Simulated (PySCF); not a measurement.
# BrH₅P₂Si₂: core binding energies at several levels of theory, part 3 of 4

PySCF 2.14.0. Atoms count from 0.

## (8) Core-electron binding energies: SCAN, X2C

What the job is given:

```
{"job": {"kind": "xps", "basis": "pcX-1"}, "charge": 0, "multiplicity": 1}
Br    -0.532202    -3.580534     1.068459
Si    -0.538354    -1.984888    -0.489529
P     -2.094197    -0.459400     0.159527
Si    -0.142358     0.351300     1.048562
P      1.384934    -0.806523    -0.211200
H     -0.743821    -2.624075    -1.821702
H     -1.848492     0.293545    -1.038952
H     -0.031019    -0.061105     2.476324
H     -0.005077     1.833883     0.935597
H      1.043276     0.002152    -1.348116
```

Level: delta-SCF UKS SCAN, pcX-1 on the ionised atom, pcseg-1 elsewhere, spin-free X2C.

Output:

```text
ground state, core basis on atom 1 (Si), 146 functions
  cycle   1  E = -3866.02058644  |g| = 3.21e-01
  cycle   2  E = -3865.98564974  |g| = 4.64e-01
  cycle   3  E = -3866.05551499  |g| = 6.31e-02
  cycle   4  E = -3866.05666258  |g| = 2.82e-02
  cycle   5  E = -3866.05693902  |g| = 7.66e-03
  cycle   6  E = -3866.05696505  |g| = 1.75e-03
  cycle   7  E = -3866.05696484  |g| = 6.12e-04
  cycle   8  E = -3866.05696853  |g| = 2.14e-04
  E(ground) = -3866.26793769 Eh
hole in Si 1s of atom 1
  cycle   1  E = -3797.06965557  |g| = 4.35e+00
  cycle   2  E = -3796.32828037  |g| = 2.47e+00
  cycle   3  E = -3796.61824959  |g| = 1.36e+00
  cycle   4  E = -3797.99569407  |g| = 4.72e-01
  cycle   5  E = -3798.15373076  |g| = 6.88e-02
  cycle   6  E = -3798.15524550  |g| = 2.73e-02
  cycle   7  E = -3798.15576687  |g| = 1.14e-02
  cycle   8  E = -3798.15587424  |g| = 2.02e-03
  cycle   9  E = -3798.15587446  |g| = 9.03e-04
  cycle  10  E = -3798.15587618  |g| = 4.25e-04
  E(ion) = -3798.37307855 Eh   <S^2> = 0.7531   hole on atom = 1.000   binding energy = 1847.513 eV
hole in Si 2p of atom 1
  cycle   1  E = -3861.72793365  |g| = 1.24e+00
  cycle   2  E = -3860.92229353  |g| = 1.55e+00
  cycle   3  E = -3861.88505827  |g| = 5.02e-01
  cycle   4  E = -3862.06281087  |g| = 1.44e-01
  cycle   5  E = -3862.07717584  |g| = 2.64e-02
  cycle   6  E = -3862.07761210  |g| = 1.16e-02
  cycle   7  E = -3862.07771039  |g| = 2.27e-03
  cycle   8  E = -3862.07771621  |g| = 5.36e-04
  cycle   9  E = -3862.07771799  |g| = 3.24e-04
  E(ion) = -3862.29750913 Eh   <S^2> = 0.7526   hole on atom = 1.002   binding energy = 108.041 eV
  2p3/2 = 107.780 eV   2p1/2 = 108.403 eV
ground state, core basis on atom 2 (P), 146 functions
  cycle   1  E = -3866.07613379  |g| = 2.16e-01
  cycle   2  E = -3866.07468284  |g| = 8.24e-02
  cycle   3  E = -3866.07336477  |g| = 1.04e-01
  cycle   4  E = -3866.07720537  |g| = 6.50e-03
  cycle   5  E = -3866.07721720  |g| = 3.25e-03
  cycle   6  E = -3866.07721923  |g| = 3.07e-04
  E(ground) = -3866.29881890 Eh
hole in P 1s of atom 2
  cycle   1  E = -3785.91089969  |g| = 4.72e+00
  cycle   2  E = -3783.82021110  |g| = 2.67e+00
  cycle   3  E = -3777.99308437  |g| = 2.50e+00
  cycle   4  E = -3786.88138312  |g| = 4.89e-01
  cycle   5  E = -3786.74118384  |g| = 6.69e-01
  cycle   6  E = -3787.07910255  |g| = 6.52e-02
  cycle   7  E = -3787.07947636  |g| = 6.09e-02
  cycle   8  E = -3787.08212972  |g| = 8.09e-03
  cycle   9  E = -3787.08217240  |g| = 2.44e-03
  cycle  10  E = -3787.08217311  |g| = 8.01e-04
  cycle  11  E = -3787.08217260  |g| = 2.94e-04
  E(ion) = -3787.30447801 Eh   <S^2> = 0.7520   hole on atom = 1.000   binding energy = 2149.546 eV
hole in P 2p of atom 2
  cycle   1  E = -3860.64533057  |g| = 1.38e+00
  cycle   2  E = -3859.75484167  |g| = 1.60e+00
  cycle   3  E = -3860.82681046  |g| = 5.19e-01
  cycle   4  E = -3861.02421179  |g| = 1.96e-01
  cycle   5  E = -3861.04747570  |g| = 9.04e-02
  cycle   6  E = -3861.05378320  |g| = 1.57e-02
  cycle   7  E = -3861.05393833  |g| = 6.64e-03
  cycle   8  E = -3861.05396531  |g| = 2.60e-03
  cycle   9  E = -3861.05397048  |g| = 1.02e-03
  cycle  10  E = -3861.05397073  |g| = 4.55e-04
  E(ion) = -3861.28668266 Eh   <S^2> = 0.7540   hole on atom = 1.002   binding energy = 136.387 eV
  2p3/2 = 136.137 eV   2p1/2 = 137.021 eV
ground state, core basis on atom 3 (Si), 146 functions
  cycle   1  E = -3866.05717600  |g| = 1.86e-01
  cycle   2  E = -3866.05572487  |g| = 8.05e-02
  cycle   3  E = -3866.05531586  |g| = 8.45e-02
  cycle   4  E = -3866.05825781  |g| = 9.47e-03
  cycle   5  E = -3866.05827979  |g| = 3.56e-03
  cycle   6  E = -3866.05829107  |g| = 3.77e-04
  E(ground) = -3866.26805388 Eh
hole in Si 1s of atom 3
  cycle   1  E = -3797.09882177  |g| = 4.35e+00
  cycle   2  E = -3796.78136349  |g| = 2.27e+00
  cycle   3  E = -3797.23338330  |g| = 1.07e+00
  cycle   4  E = -3798.05626653  |g| = 3.96e-01
  cycle   5  E = -3798.17709170  |g| = 7.87e-02
  cycle   6  E = -3798.17940071  |g| = 5.43e-02
  cycle   7  E = -3798.18158909  |g| = 1.27e-02
  cycle   8  E = -3798.18169188  |g| = 3.91e-03
  cycle   9  E = -3798.18170156  |g| = 1.41e-03
  cycle  10  E = -3798.18170120  |g| = 3.37e-04
  E(ion) = -3798.40005086 Eh   <S^2> = 0.7530   hole on atom = 1.000   binding energy = 1846.782 eV
hole in Si 2p of atom 3
  cycle   1  E = -3861.75715285  |g| = 1.24e+00
  cycle   2  E = -3861.29247022  |g| = 1.30e+00
  cycle   3  E = -3861.97702729  |g| = 3.89e-01
  cycle   4  E = -3862.09103651  |g| = 1.19e-01
  cycle   5  E = -3862.10127281  |g| = 3.78e-02
  cycle   6  E = -3862.10226789  |g| = 1.21e-02
  cycle   7  E = -3862.10236221  |g| = 3.51e-03
  cycle   8  E = -3862.10236889  |g| = 1.26e-03
  cycle   9  E = -3862.10237178  |g| = 2.48e-04
  E(ion) = -3862.32370776 Eh   <S^2> = 0.7520   hole on atom = 1.002   binding energy = 107.331 eV
  2p3/2 = 107.147 eV   2p1/2 = 107.768 eV
```

Run time: 27 s. Hardware: 1 thread of Arm Neoverse V2, shared host; peak memory 0.45 GiB.

Binding energies by hole, beside the orbital energy of the ground state; the difference holds orbital relaxation and, for a density functional, its self-interaction error:

```
       hole  stands for                                         environment  ΔSCF (eV; 2p as the shell's mean)  −ε (eV)   ⟨S²⟩
Si1s on Si1         Si1  silicon bonded to Br, 2 P, H, in a 4-membered ring                            1847.51   1795.0  0.753
Si2p on Si1         Si1  silicon bonded to Br, 2 P, H, in a 4-membered ring                             107.99     97.8  0.753
  P1s on P2      P2, P4  phosphorus bonded to 2 Si, H, in a 4-membered ring                            2149.55   2092.9  0.752
  P2p on P2      P2, P4  phosphorus bonded to 2 Si, H, in a 4-membered ring                             136.43    126.0  0.754
Si1s on Si3         Si3    silicon bonded to 2 P, 2 H, in a 4-membered ring                            1846.78   1794.3  0.753
Si2p on Si3         Si3    silicon bonded to 2 P, 2 H, in a 4-membered ring                             107.35     97.1  0.752
```

Each hole run stands for the others of its class of like atoms.

With the spin-orbit splitting: Si1 2p3/2 107.78, 2p1/2 108.40 eV; P2 2p3/2 136.14, 2p1/2 137.02 eV; Si3 2p3/2 107.15, 2p1/2 107.77 eV. The table gives each 2p level as the mean over the whole 2p shell (two parts 2p3/2, one part 2p1/2), which differs a little from the single hole in the log.

## (9) X-ray photoelectron lines: SCAN, X2C

Same as in step 8 but for these lines:

```diff
@@ -1,2 +1,2 @@
-{"job": {"kind": "xps", "basis": "pcX-1"}, "charge": 0, "multiplicity": 1}
+{"job": {"kind": "xps", "basis": "def2-TZVP"}, "charge": 0, "multiplicity": 1}
 Br    -0.532202    -3.580534     1.068459
```

With the program's defaults for keys left out, this is: delta-SCF UKS SCAN, def2-TZVP on the ionised atom, pcseg-1 elsewhere, spin-free X2C.

Output:

```text
ground state, core basis on atom 1 (Si), 143 functions
  cycle   1  E = -3865.98038774  |g| = 3.08e-01
  cycle   2  E = -3865.95449512  |g| = 4.20e-01
  cycle   3  E = -3866.01077927  |g| = 7.32e-02
  cycle   4  E = -3866.01252007  |g| = 2.76e-02
  cycle   5  E = -3866.01278995  |g| = 8.47e-03
  cycle   6  E = -3866.01282013  |g| = 2.00e-03
  cycle   7  E = -3866.01281509  |g| = 5.92e-04
  cycle   8  E = -3866.01281560  |g| = 1.89e-04
  E(ground) = -3866.22545290 Eh
hole in Si 1s of atom 1
  cycle   1  E = -3797.00844992  |g| = 2.96e+00
  cycle   2  E = -3795.96904109  |g| = 2.25e+00
  cycle   3  E = -3796.63361998  |g| = 1.25e+00
  cycle   4  E = -3797.88513162  |g| = 3.50e-01
  cycle   5  E = -3797.97124643  |g| = 6.54e-02
  cycle   6  E = -3797.97348621  |g| = 2.20e-02
  cycle   7  E = -3797.97380884  |g| = 8.58e-03
  cycle   8  E = -3797.97386732  |g| = 1.86e-03
  cycle   9  E = -3797.97386963  |g| = 1.11e-03
  cycle  10  E = -3797.97387010  |g| = 2.68e-04
  E(ion) = -3798.19229705 Eh   <S^2> = 0.7530   hole on atom = 1.000   binding energy = 1851.276 eV
hole in Si 2p of atom 1
  cycle   1  E = -3861.68569786  |g| = 1.20e+00
  cycle   2  E = -3860.67164111  |g| = 1.62e+00
  cycle   3  E = -3861.81057286  |g| = 5.38e-01
  cycle   4  E = -3862.01305889  |g| = 1.61e-01
  cycle   5  E = -3862.03061710  |g| = 3.32e-02
  cycle   6  E = -3862.03134906  |g| = 1.26e-02
  cycle   7  E = -3862.03146375  |g| = 2.06e-03
  cycle   8  E = -3862.03146988  |g| = 6.18e-04
  cycle   9  E = -3862.03146924  |g| = 3.54e-04
  E(ion) = -3862.25425828 Eh   <S^2> = 0.7522   hole on atom = 1.003   binding energy = 108.062 eV
  2p3/2 = 107.808 eV   2p1/2 = 108.422 eV
ground state, core basis on atom 2 (P), 143 functions
  cycle   1  E = -3866.00041386  |g| = 4.90e-02
  cycle   2  E = -3865.99924208  |g| = 7.42e-02
  cycle   3  E = -3866.00128629  |g| = 8.21e-03
  cycle   4  E = -3866.00129846  |g| = 3.68e-03
  cycle   5  E = -3866.00130495  |g| = 5.86e-04
  cycle   6  E = -3866.00130400  |g| = 1.88e-04
  E(ground) = -3866.22478170 Eh
hole in P 1s of atom 2
  cycle   1  E = -3785.81429989  |g| = 3.20e+00
  cycle   2  E = -3783.14252660  |g| = 2.53e+00
  cycle   3  E = -3779.62866623  |g| = 2.35e+00
  cycle   4  E = -3786.73491035  |g| = 3.93e-01
  cycle   5  E = -3786.61097377  |g| = 5.84e-01
  cycle   6  E = -3786.85722660  |g| = 4.07e-02
  cycle   7  E = -3786.85753817  |g| = 3.41e-02
  cycle   8  E = -3786.85834240  |g| = 6.43e-03
  cycle   9  E = -3786.85836565  |g| = 1.81e-03
  cycle  10  E = -3786.85837069  |g| = 7.65e-04
  cycle  11  E = -3786.85837102  |g| = 3.40e-04
  E(ion) = -3787.08198014 Eh   <S^2> = 0.7519   hole on atom = 1.000   binding energy = 2153.585 eV
hole in P 2p of atom 2
  cycle   1  E = -3860.56614490  |g| = 1.33e+00
  cycle   2  E = -3858.00352419  |g| = 2.03e+00
  cycle   3  E = -3860.54254350  |g| = 6.97e-01
  cycle   4  E = -3860.94938520  |g| = 1.65e-01
  cycle   5  E = -3860.95653857  |g| = 1.27e-01
  cycle   6  E = -3860.96896841  |g| = 2.25e-02
  cycle   7  E = -3860.96929794  |g| = 9.33e-03
  cycle   8  E = -3860.96936076  |g| = 4.38e-03
  cycle   9  E = -3860.96937311  |g| = 1.28e-03
  cycle  10  E = -3860.96937505  |g| = 5.39e-04
  cycle  11  E = -3860.96937322  |g| = 3.13e-04
  E(ion) = -3861.20488460 Eh   <S^2> = 0.7539   hole on atom = 1.002   binding energy = 136.598 eV
  2p3/2 = 136.357 eV   2p1/2 = 137.228 eV
ground state, core basis on atom 3 (Si), 143 functions
  cycle   1  E = -3866.00916759  |g| = 5.52e-02
  cycle   2  E = -3866.00819814  |g| = 6.63e-02
  cycle   3  E = -3866.00979635  |g| = 1.61e-02
  cycle   4  E = -3866.00989933  |g| = 2.92e-03
  cycle   5  E = -3866.00990155  |g| = 5.93e-04
  cycle   6  E = -3866.00989675  |g| = 2.25e-04
  E(ground) = -3866.22103645 Eh
hole in Si 1s of atom 3
  cycle   1  E = -3797.03174994  |g| = 2.95e+00
  cycle   2  E = -3796.34428825  |g| = 2.04e+00
  cycle   3  E = -3797.05169891  |g| = 1.02e+00
  cycle   4  E = -3797.92372418  |g| = 2.96e-01
  cycle   5  E = -3797.98663074  |g| = 9.80e-02
  cycle   6  E = -3797.99275397  |g| = 4.33e-02
  cycle   7  E = -3797.99398700  |g| = 1.52e-02
  cycle   8  E = -3797.99414564  |g| = 4.04e-03
  cycle   9  E = -3797.99415712  |g| = 1.20e-03
  cycle  10  E = -3797.99416504  |g| = 6.28e-04
  cycle  11  E = -3797.99416221  |g| = 2.44e-04
  E(ion) = -3798.21343239 Eh   <S^2> = 0.7531   hole on atom = 1.000   binding energy = 1850.581 eV
hole in Si 2p of atom 3
  cycle   1  E = -3861.70874121  |g| = 1.19e+00
  cycle   2  E = -3861.06059636  |g| = 1.35e+00
  cycle   3  E = -3861.88126807  |g| = 4.47e-01
  cycle   4  E = -3862.03609742  |g| = 1.30e-01
  cycle   5  E = -3862.04788004  |g| = 4.76e-02
  cycle   6  E = -3862.04947454  |g| = 1.37e-02
  cycle   7  E = -3862.04959685  |g| = 3.39e-03
  cycle   8  E = -3862.04959827  |g| = 1.40e-03
  cycle   9  E = -3862.04960171  |g| = 3.09e-04
  E(ion) = -3862.27289194 Eh   <S^2> = 0.7519   hole on atom = 1.003   binding energy = 107.434 eV
  2p3/2 = 107.248 eV   2p1/2 = 107.860 eV
```

Run time: 30 s. Hardware: 1 thread of Arm Neoverse V2, shared host; peak memory 0.43 GiB.

The holes in one table. −ε is the ground-state orbital energy:

```
       hole  stands for                                         environment  ΔSCF (eV; 2p as the shell's mean)  −ε (eV)   ⟨S²⟩
Si1s on Si1         Si1  silicon bonded to Br, 2 P, H, in a 4-membered ring                            1851.28   1795.9  0.753
Si2p on Si1         Si1  silicon bonded to Br, 2 P, H, in a 4-membered ring                             108.01     97.8  0.752
  P1s on P2      P2, P4  phosphorus bonded to 2 Si, H, in a 4-membered ring                            2153.59   2094.0  0.752
  P2p on P2      P2, P4  phosphorus bonded to 2 Si, H, in a 4-membered ring                             136.65    126.1  0.754
Si1s on Si3         Si3    silicon bonded to 2 P, 2 H, in a 4-membered ring                            1850.58   1795.2  0.753
Si2p on Si3         Si3    silicon bonded to 2 P, 2 H, in a 4-membered ring                             107.45     97.1  0.752
```

Each hole run stands for the others of its class of like atoms.

With the spin-orbit splitting: Si1 2p3/2 107.81, 2p1/2 108.42 eV; P2 2p3/2 136.36, 2p1/2 137.23 eV; Si3 2p3/2 107.25, 2p1/2 107.86 eV. The table gives each 2p level as the mean over the whole 2p shell (two parts 2p3/2, one part 2p1/2), which differs a little from the single hole in the log.

[end of part 3 of 4]
